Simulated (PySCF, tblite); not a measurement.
# C6H7F2SeSi+: geometry, infrared bands and NMR shifts

What infrared bands and NMR shifts should C6H7F2SeSi+ (`FC(F)C1=CC=C[Se]C[SiH+]1`) show?

Computed with tblite 0.8.0 and PySCF 2.14.0, with density-fitted response routines of our own, on a single molecule in the gas phase. Atoms count from 0, in the outputs and in this text.

## (1) Starting geometry

17 atoms, charge 1, multiplicity 1; geometry from: force field or distance geometry start.

Bonds of the start (Å): F0–C1 1.37, C1–F2 1.38, C1–C3 1.48, C3–C4 1.31, C4–C5 1.46, C5–C6 1.31, C6–Se7 1.90, Se7–C8 1.94, C8–Si9 1.89, Si9–C3 1.87, C1–H10 1.13, C4–H11 1.08, C5–H12 1.11, C6–H13 1.08, C8–H14 1.11, C8–H15 1.09, Si9–H16 1.49.

## (2) Geometry optimisation with GFN2-xTB

Job settings and geometry (Å):

```
{"job": {"kind": "relax", "xc": "GFN2-xTB", "basis": "xTB"}, "charge": 1, "multiplicity": 1}
F      3.218200     0.125800    -0.596300
C      2.333700    -0.808600    -0.129500
F      2.301800    -1.934600    -0.932000
C      0.995100    -0.194900     0.054400
C      0.931500     1.073900    -0.256200
C     -0.222400     1.968800    -0.209100
C     -1.507700     1.793000    -0.389300
Se    -2.580800     0.281400    -0.811300
C     -2.223800    -1.223100     0.361600
Si    -0.372100    -1.294700     0.709600
H      2.692100    -1.167600     0.883400
H      1.834800     1.539400    -0.621800
H      0.029600     3.017200     0.045900
H     -2.090900     2.699000    -0.265500
H     -2.738800    -1.012000     1.317300
H     -2.585800    -2.131600    -0.122500
H     -0.021400    -2.719300     0.951500
```

Started as:

```
$ OMP_NUM_THREADS=1 python probes_run.py task.json out
```

The driver reads the jobs from task.json and runs them one after another.

What it wrote:

```text
step      E/eV     max force
  0    -822.89952    3.748
  1    -823.21268    1.731
  2    -823.35745    0.950
  3    -823.48762    0.725
  4    -823.54717    0.584
  5    -823.58493    0.403
  6    -823.60843    0.449
  7    -823.62933    0.292
  8    -823.64183    0.348
  9    -823.65514    0.391
 10    -823.66784    0.353
 11    -823.67928    0.309
 12    -823.68870    0.202
 13    -823.69645    0.299
 14    -823.70383    0.289
 15    -823.71085    0.174
 16    -823.71589    0.174
 17    -823.71974    0.146
 18    -823.72399    0.186
 19    -823.72876    0.206
 20    -823.73343    0.177
 21    -823.73760    0.184
 22    -823.74181    0.229
 23    -823.74714    0.229
 24    -823.75408    0.230
 25    -823.76186    0.245
 26    -823.76958    0.201
 27    -823.77834    0.283
 28    -823.78894    0.325
 29    -823.80038    0.284
 30    -823.81077    0.210
 31    -823.81858    0.191
 32    -823.82441    0.194
 33    -823.82976    0.208
 34    -823.83371    0.263
 35    -823.84281    0.263
 36    -823.85307    0.259
 37    -823.87094    0.314
 38    -823.87959    0.294
 39    -823.88988    0.314
 40    -823.90235    0.306
 41    -823.91204    0.305
 42    -823.92223    0.226
 43    -823.92849    0.241
 44    -823.94378    0.262
 45    -823.95438    0.245
 46    -823.96493    0.205
 47    -823.97323    0.288
 48    -823.98137    0.319
 49    -823.99153    0.209
 50    -824.00339    0.239
 51    -824.00985    0.272
 52    -824.02538    0.288
 53    -824.04257    0.426
 54    -824.05211    0.536
 55    -824.06388    0.324
 56    -824.07072    0.242
 57    -824.07699    0.194
 58    -824.08453    0.219
 59    -824.09418    0.202
 60    -824.09954    0.179
 61    -824.10410    0.130
 62    -824.10792    0.140
 63    -824.11211    0.187
 64    -824.11609    0.127
 65    -824.11936    0.116
 66    -824.12231    0.176
 67    -824.12564    0.156
 68    -824.12963    0.172
 69    -824.13275    0.107
 70    -824.13458    0.101
 71    -824.13595    0.098
 72    -824.13759    0.109
 73    -824.13913    0.079
 74    -824.14008    0.070
 75    -824.14070    0.068
 76    -824.14147    0.064
 77    -824.14278    0.101
 78    -824.14464    0.114
 79    -824.14663    0.118
 80    -824.14838    0.096
 81    -824.15001    0.102
 82    -824.15169    0.106
 83    -824.15357    0.113
 84    -824.15503    0.114
 85    -824.15584    0.063
 86    -824.15633    0.037
 87    -824.15664    0.030
 88    -824.15688    0.029
 89    -824.15715    0.033
 90    -824.15734    0.031
 91    -824.15750    0.029
 92    -824.15763    0.032
 93    -824.15775    0.034
 94    -824.15790    0.032
 95    -824.15805    0.023
 96    -824.15818    0.020
 97    -824.15826    0.020
 98    -824.15832    0.019
 99    -824.15837    0.017
100    -824.15842    0.016
101    -824.15848    0.016
102    -824.15853    0.019
103    -824.15860    0.022
104    -824.15867    0.027
105    -824.15877    0.027
106    -824.15891    0.027
107    -824.15914    0.033
108    -824.15946    0.049
109    -824.15986    0.065
110    -824.16065    0.077
111    -824.16114    0.079
112    -824.16178    0.062
113    -824.16224    0.050
114    -824.16268    0.035
115    -824.16289    0.042
116    -824.16314    0.036
117    -824.16328    0.027
118    -824.16339    0.029
119    -824.16348    0.026
120    -824.16357    0.025
121    -824.16368    0.026
122    -824.16383    0.024
123    -824.16398    0.027
124    -824.16412    0.025
125    -824.16424    0.021
126    -824.16432    0.020
127    -824.16436    0.014
128    -824.16439    0.013
129    -824.16440    0.008
```

Along the way: (not every step is listed)

```csv
step,energy from step 0 (eV),largest force (eV/Å)
0,0.0000,3.7484
1,-0.3132,1.7308
2,-0.4579,0.9502
3,-0.5881,0.7251
4,-0.6476,0.5843
5,-0.6854,0.4026
6,-0.7089,0.4489
7,-0.7298,0.2916
8,-0.7423,0.3482
19,-0.8292,0.2058
30,-0.9112,0.2105
41,-1.0125,0.3050
52,-1.1259,0.2879
63,-1.2126,0.1867
74,-1.2406,0.0705
85,-1.2563,0.0631
96,-1.2587,0.0196
107,-1.2596,0.0328
118,-1.2639,0.0287
124,-1.2646,0.0253
125,-1.2647,0.0215
126,-1.2648,0.0200
127,-1.2648,0.0136
128,-1.2649,0.0127
129,-1.2649,0.0084
```

Close pairs (by a distance rule), those that changed most:

```csv
bond,before (Å),after (Å),change (Å)
C3–C4,1.308,1.366,+0.058
C5–C6,1.310,1.357,+0.047
C6–Se7,1.901,1.858,-0.043
C4–C5,1.461,1.420,-0.041
Se7–C8,1.941,1.980,+0.039
C1–H10,1.133,1.098,-0.035
Si9–H16,1.487,1.455,-0.032
C1–C3,1.484,1.513,+0.029
```

The final coordinates are the input of the step that follows.

## (3) Vibrational analysis with GFN2-xTB

Job settings and geometry (Å):

```
{"job": {"kind": "ir", "xc": "GFN2-xTB", "basis": "xTB"}, "charge": 1, "multiplicity": 1}
F      2.873584    -0.895301    -1.129506
C      2.340205    -0.819431     0.107251
F      2.240280    -2.104224     0.547375
C      0.946085    -0.236116     0.036403
C      0.775596     1.113695     0.158863
C     -0.348996     1.937638    -0.112596
C     -1.601250     1.672094    -0.561714
Se    -2.621848     0.133730    -0.771128
C     -1.929072    -1.079641     0.631309
Si    -0.334531    -1.532552    -0.264031
H      3.039827    -0.277784     0.757861
H      1.670240     1.675110     0.404219
H     -0.120541     2.995640    -0.052086
H     -2.182908     2.521692    -0.905079
H     -1.831731    -0.538884     1.571571
H     -2.655678    -1.882519     0.738693
H     -0.266262    -2.671118    -1.167316
```

What it wrote:

```text
mode    cm-1     km/mol
  1      17.7      5.00
  2      43.1      5.21
  3      84.3      4.69
  4     135.8      8.24
  5     147.7      9.75
  6     170.7      7.42
  7     176.0     15.63
  8     250.8      9.30
  9     343.2     12.73
 10     423.8     14.39
 11     450.8      1.68
 12     463.6     10.34
 13     506.7      6.40
 14     512.8     29.83
 15     536.9     33.60
 16     552.9     10.83
 17     599.8     52.25
 18     665.1     38.19
 19     712.2     21.25
 20     734.8     68.78
 21     749.7     17.06
 22     786.2     22.75
 23     881.3     23.10
 24     912.9      1.59
 25     944.7     10.56
 26     999.8    140.65
 27    1038.2     80.59
 28    1051.0      3.40
 29    1092.7     28.72
 30    1109.9     64.29
 31    1223.5     24.69
 32    1232.6     14.85
 33    1265.5      9.74
 34    1305.9     23.11
 35    1348.1     12.23
 36    1353.1     19.90
 37    1489.0    235.91
 38    1555.1     27.76
 39    2331.8     62.15
 40    2917.9      5.86
 41    2980.6     13.70
 42    3001.0      8.29
 43    3013.0      2.92
 44    3042.3      0.78
 45    3052.2      1.56
```

The strongest bands and the atoms that carry them (share of the mass-weighted mode):

```csv
cm⁻¹,km/mol,atoms
600,52.2,"C6 30 %, F2 11 %"
665,38.2,"C1 23 %, C3 16 %, Si9 16 %, C8 11 %"
735,68.8,"H14 22 %, C8 18 %, H13 16 %, H15 12 %"
1000,140.7,"C1 59 %, F2 25 %"
1038,80.6,"C1 41 %, F0 25 %, C3 10 %"
1110,64.3,"C3 50 %, C1 24 %, H10 12 %"
1489,235.9,"C5 39 %, C4 33 %, C3 13 %, C6 12 %"
2332,62.1,H16 97 %
```

## (4) Shielding tensors: PBE0/pcSseg-1

Settings changed since step 3:

```diff
@@ -1,2 +1,2 @@
-{"job": {"kind": "ir", "xc": "GFN2-xTB", "basis": "xTB"}, "charge": 1, "multiplicity": 1}
+{"job": {"kind": "nmr", "xc": "PBE0", "basis": "pcSseg-1"}, "charge": 1, "multiplicity": 1}
 F      2.873584    -0.895301    -1.129506
```

Level: GIAO PBE0/pcSseg-1 NMR shielding, non-relativistic, gas phase.

What it wrote:

```text
coarse grid: 72728 points
cycle   1  E = -3121.9617396561  dE =  7.604e-01  |g| = 1.019e+00  |ddm| = 4.230e+00
cycle   2  E = -3121.8624017290  dE =  9.934e-02  |g| = 1.180e+00  |ddm| = 1.533e+00
cycle   3  E = -3122.0773568995  dE = -2.150e-01  |g| = 2.049e-01  |ddm| = 1.034e+00
cycle   4  E = -3122.0845587495  dE = -7.202e-03  |g| = 9.085e-02  |ddm| = 2.479e-01
cycle   5  E = -3122.0865802261  dE = -2.021e-03  |g| = 2.495e-02  |ddm| = 9.763e-02
cycle   6  E = -3122.0867016302  dE = -1.214e-04  |g| = 3.631e-03  |ddm| = 2.476e-02
cycle   7  E = -3122.0867038102  dE = -2.180e-06  |g| = 2.855e-03  |ddm| = 8.350e-03
final grid: 153064 points
cycle   8  E = -3122.0867014924  dE =  7.270e-06  |g| = 5.569e-03  |ddm| = 1.043e-02
cycle   9  E = -3122.0866681721  dE =  3.332e-05  |g| = 1.170e-02  |ddm| = 1.992e-02
cycle  10  E = -3122.0867113225  dE = -4.315e-05  |g| = 7.235e-04  |ddm| = 1.321e-02
cycle  11  E = -3122.0867114600  dE = -1.375e-07  |g| = 6.328e-05  |ddm| = 7.943e-04
cycle  12  E = -3122.0867114609  dE = -9.577e-10  |g| = 1.685e-05  |ddm| = 7.386e-05
converged SCF energy = -3122.0867114609

GIAO shielding tensors (ppm)
atom      isotropic    diamagn.    paramagn.     s11        s22        s33       span
  0 F      269.489     470.058    -200.569    172.993    286.499    348.974    175.981
  1 C       62.824     237.811    -174.987     50.783     62.791     74.897     24.113
  2 F      263.423     471.914    -208.491    181.209    272.243    336.816    155.607
  3 C       32.983     263.403    -230.419    -44.995     10.749    133.196    178.192
  4 C       28.983     253.036    -224.053    -83.904      3.695    167.158    251.062
  5 C       44.404     252.593    -208.189    -68.737     41.920    160.029    228.766
  6 C       36.021     257.191    -221.170    -86.484     34.086    160.459    246.943
  7 Se    1697.058    2999.218   -1302.159   1008.856   1175.917   2906.402   1897.547
  8 C      165.453     255.200     -89.747    138.587    164.515    193.259     54.672
  9 Si     287.624     881.096    -593.472    147.855    326.600    388.416    240.561
 10 H       24.631      26.957      -2.326     22.473     23.157     28.265      5.792
 11 H       23.267      30.488      -7.220     19.513     22.520     27.769      8.256
 12 H       23.646      27.321      -3.675     18.994     23.807     28.138      9.143
 13 H       23.701      27.536      -3.835     17.798     22.624     30.683     12.885
 14 H       29.893      30.688      -0.795     23.317     24.664     41.696     18.378
 15 H       28.109      28.039       0.070     21.155     25.508     37.665     16.509
 16 H       24.544      26.969      -2.426     19.143     23.175     31.313     12.170
```

Wall time 61 s (1 thread of Arm Neoverse V1, shared host); peak memory 1.1 GiB.

Shifts follow as δ = σ(reference) − σ, with reference shieldings (ppm) from runs at the same level and on the same kind of geometry: 1H TMS 31.72, 13C TMS 186.9, 29Si TMS 349.2, 19F CFCl3 170.9, 77Se Me2Se 1758. The references are single molecules in the gas phase, so shifts against H2O, NH3, PH3, H3PO4 or CFCl3 are not on the usual liquid scales and can be off by tens of ppm. Atoms listed in one row are averaged.

```csv
atoms,environment,σ (ppm),δ (ppm)
C4,alkene CH,29.0,157.9
C3,fully substituted alkene carbon,33.0,153.9
C6,alkene CH,36.0,150.9
C5,alkene CH,44.4,142.5
C1,allylic sp3 CH bonded to 2 F,62.8,124.1
C8,sp3 CH2 bonded to Se and Si,165.5,21.5
H11,hydrogen on an alkene CH,23.27,8.45
H12,hydrogen on an alkene CH,23.65,8.07
H13,hydrogen on an alkene CH,23.70,8.02
H16,"hydrogen on a silicon bonded to 2 C, in a 7-membered ring",24.54,7.17
H10,hydrogen on an allylic sp3 CH bonded to 2 F,24.63,7.09
"H14, H15",hydrogen on an sp3 CH2 bonded to Se and Si,29.00,2.72
"F0, F2",fluorine of a CF2 group,266.5,-95.5
Se7,"selenium bonded to 2 C, in a 7-membered ring",1697,61
Si9,"silicon bonded to 2 C, H, in a 7-membered ring",287.6,61.5
```

The run also stored atomic charges by several schemes (e):

```csv
atoms,Mulliken,IAO,Hirshfeld,ESP fit
"F0, F2",-0.28,-0.28,-0.08,-0.15
C1,0.58,0.44,0.15,0.27
C3,-0.55,-0.33,-0.11,-0.36
C4,0.05,-0.07,0.01,0.09
C5,-0.09,-0.15,-0.02,-0.17
C6,-0.19,-0.29,-0.04,-0.24
Se7,0.15,0.49,0.31,0.23
C8,-0.52,-0.65,-0.14,-0.42
Si9,0.93,0.95,0.52,0.62
```

Mayer bond orders: F0–C1 0.98, C1–F2 0.91, C1–C3 1.00, C3–C4 1.57, C4–C5 1.30, C5–C6 1.68, C6–Se7 1.13, Se7–C8 0.97, C8–Si9 0.91, Si9–C3 1.04.

Ring of atoms C3, C4, C5, C6, Se7, C8, Si9: NICS(0) -6.9, NICS(1) -7.0, NICS(1)zz -9.6 ppm (means of both faces; NICS(1) differs between them: -8.9 and -5.1).

## (5) Results

```
                                                                 quantity                                        value
                                strongest single infrared mode (GFN2-xTB)                        1489 cm⁻¹, 236 km/mol
                                             zero-point energy (GFN2-xTB)                                68.9 kcal/mol
                                   13C shifts against TMS (PBE0/pcSseg-1)  157.9, 153.9, 150.9, 142.5, 124.1, 21.5 ppm
   1H shifts against TMS (PBE0/pcSseg-1, means over atoms taken as alike)       8.45, 8.07, 8.02, 7.17, 7.09, 2.72 ppm
19F shifts against CFCl3 (PBE0/pcSseg-1, means over atoms taken as alike)                                    -95.5 ppm
                                77Se shifts against Me2Se (PBE0/pcSseg-1)                                       61 ppm
                                  29Si shifts against TMS (PBE0/pcSseg-1)                                     61.5 ppm
```

What this shows: Over 129 steps the energy fell by 1.265 eV; of the close pairs, C3–C4 changed most, 1.308 to 1.366 Å. No mode is imaginary among the 45: a minimum at this level. The strongest single mode, at 1489 cm⁻¹, moves mainly C5 and C4. GFN2-xTB is a fitted tight-binding method: band positions and strengths are rough. Its intensities can rank the bands wrongly. At PBE0/pcSseg-1: Shielding is most anisotropic at Se7 (span 1898 ppm, paramagnetic term -1302 ppm). Spin-orbit coupling is left out, which matters for shieldings and couplings at and beside the heavy atoms.
